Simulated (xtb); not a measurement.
# C3H4FGa (SMILES C#[C][Ga]([CH3])[F]) at GFN1-xTB

What is the electronic atomisation energy of C3H4FGa at GFN1-xTB? 

The calculation is run with xtb 6.7.1.

10 further runs of the same task are left out: 10 set aside as unsound or not needed.

## Step 1: The structure to begin with

C3H4FGa: 9 atoms, total charge 0, spin state singlet. SMILES: `C#[C][Ga]([CH3])[F]`. Geometry: a GFN2-xTB relaxation, a rough one for these elements and not checked as a minimum.

Bond lengths: C1–C2 1.206 Å, C2–Ga3 1.965 Å, Ga3–C4 2.026 Å, Ga3–F5 1.756 Å, C1–H6 1.055 Å, C4–H7 1.091 Å, C4–H8 1.091 Å, C4–H9 1.089 Å. Some angles: C1–C2–Ga3 178.5°, C2–Ga3–C4 134.4°, C2–Ga3–F5 110.4°, C4–Ga3–F5 115.2°, C2–C1–H6 179.6°, Ga3–C4–H7 107.8°, Ga3–C4–H8 109.1°, Ga3–C4–H9 112.1°, H7–C4–H8 108.4°, H7–C4–H9 110.0°.

## Step 2: Energy and forces at GFN1-xTB

Contents of mol.xyz:

```xyz
9

C      0.04103000     2.96146000     0.26493000
C      0.14431000     1.78910000     0.00153000
Ga     0.33277000    -0.10880000    -0.47258000
C     -0.36276000    -1.84276000     0.31121000
F      1.33101000    -0.28455000    -1.90701000
H     -0.04229000     3.98750000     0.49566000
H      0.45795000    -2.56234000     0.30933000
H     -1.16013000    -2.22744000    -0.32658000
H     -0.74189000    -1.71217000     1.32351000
```

Run with:

```
xtb mol.xyz --gfn 1 --grad --json > out.txt 2> xtb.err
```

Standard output:

```text
* xtb version 6.7.1
[...]
          :  # basis functions                  34          :
[...]
          :  # electrons                        26          :
[...]
          :  Hamiltonian                  GFN1-xTB          :
[...]
          :  net charge                          0          :
          :  unpaired electrons                  0          :
[...]
   *** convergence criteria satisfied after 9 iterations ***
[...]
         ::                     SUMMARY                     ::
         :::::::::::::::::::::::::::::::::::::::::::::::::::::
         :: total energy             -14.915500343044 Eh    ::
         :: gradient norm              0.023140374799 Eh/a0 ::
         :: HOMO-LUMO gap              5.711884505996 eV    ::
         ::.................................................::
         :: SCC energy               -15.109274782594 Eh    ::
         :: -> electrostatic           0.033998729339 Eh    ::
         :: repulsion energy           0.196024320127 Eh    ::
         :: dispersion energy         -0.002249880577 Eh    ::
         :: halogen bond corr.         0.000000000000 Eh    ::
         :: add. restraining           0.000000000000 Eh    ::
         :: total charge               0.000000000000 e     ::
         :::::::::::::::::::::::::::::::::::::::::::::::::::::
[...]
        13        2.0000           -0.4376279             -11.9085 (HOMO)
        14                         -0.2277200              -6.1966 (LUMO)
[...]
     #   Z sym  total        # sym  WBO       # sym  WBO       # sym  WBO
 ---------------------------------------------------------------------------
     1   6 C    3.986 --     2 C    2.859     6 H    0.966     3 Ga   0.134
     2   6 C    3.921 --     1 C    2.859     3 Ga   0.898     4 C    0.113
     3  31 Ga   3.075 --     5 F    0.967     4 C    0.925     2 C    0.898
                             1 C    0.134
     4   6 C    3.970 --     9 H    0.957     7 H    0.948     8 H    0.947
                             3 Ga   0.925     2 C    0.113
     5   9 F    1.095 --     3 Ga   0.967
     6   1 H    0.991 --     1 C    0.966
     7   1 H    0.998 --     4 C    0.948
     8   1 H    0.999 --     4 C    0.947
     9   1 H    1.001 --     4 C    0.957
 ---------------------------------------------------------------------------
[...]
          | TOTAL ENERGY              -14.915500343044 Eh   |
          | GRADIENT NORM               0.023140374799 Eh/α |
          | HOMO-LUMO GAP               5.711884505996 eV   |
           -------------------------------------------------
[...]
```

Standard error:

```text
normal termination of xtb
```

Wall time 0.043 s (1 thread of Intel Xeon Platinum 8488C (Sapphire Rapids), shared host).

## Step 3: The C atom: a single-point energy at GFN1-xTB

Contents of xcontrol:

```
$chrg 0
$spin 2
$end
```

Contents of coord:

```
$coord
      0.000000000000      0.000000000000      0.000000000000  c
$end
```

Run the same way, it converges to -1.73932 Eh (log not shown).

## Step 4: The F atom: a single-point energy at GFN1-xTB

Contents of .CHRG:

```
0
```

Contents of .UHF:

```
1
```

Contents of coord:

```
$coord angs
     0.0000000     0.0000000     0.0000000  F
$end
```

Run the same way, it converges to -4.99694 Eh (log not shown).

## Step 5: The Ga atom: a single-point energy at GFN1-xTB

.CHRG is that of step 4.

.UHF is that of step 4.

Contents of struc.xyz:

```xyz
1

Ga     0.00000     0.00000     0.00000
```

Run the same way, it converges to -1.15596 Eh (log not shown).

## Step 6: The H atom: the energy at GFN1-xTB

.CHRG is that of step 5.

.UHF is that of step 5.

Contents of mol.xyz:

```xyz
1

H      0.00000     0.00000     0.00000
```

Run the same way, it converges to -0.40143 Eh (log not shown).

## Step 7: What came out

At GFN1-xTB:

```
                            quantity         value
              molecule: total energy  -14.91550 Eh
             molecule: dipole moment        3.37 D
               molecule: HOMO energy     -11.91 eV
               molecule: LUMO energy      -6.20 eV
             molecule: HOMO–LUMO gap       5.71 eV
         molecule: dispersion energy  -5.91 kJ/mol
  molecule: largest force on an atom    0.855 eV/Å
                C atom: total energy   -1.73932 Eh
               C atom: dipole moment        0.00 D
 C atom: HOMO energy (partly filled)     -10.05 eV
                 C atom: LUMO energy     -10.05 eV
                F atom: total energy   -4.99694 Eh
               F atom: dipole moment        0.00 D
 F atom: HOMO energy (partly filled)     -17.27 eV
               Ga atom: total energy   -1.15596 Eh
              Ga atom: dipole moment        0.00 D
Ga atom: HOMO energy (partly filled)      -4.86 eV
                Ga atom: LUMO energy      -4.86 eV
                H atom: total energy   -0.40143 Eh
               H atom: dipole moment        0.00 D
 H atom: HOMO energy (partly filled)     -10.92 eV
       electronic atomisation energy     52.760 eV
```

What this shows: The method runs without spin polarisation, so open shells lack the exchange term that lowers high spin: such energies come out too high. The largest force (molecule) is 0.86 eV/Å: the shape isn't a stationary point for this species at this level. Taking the molecule apart into free atoms costs 52.76 eV (5091 kJ/mol), before zero-point energy and without spin-orbit coupling. Tight-binding and semi-empirical models aren't fitted to free atoms, so this value can be far from the true one.
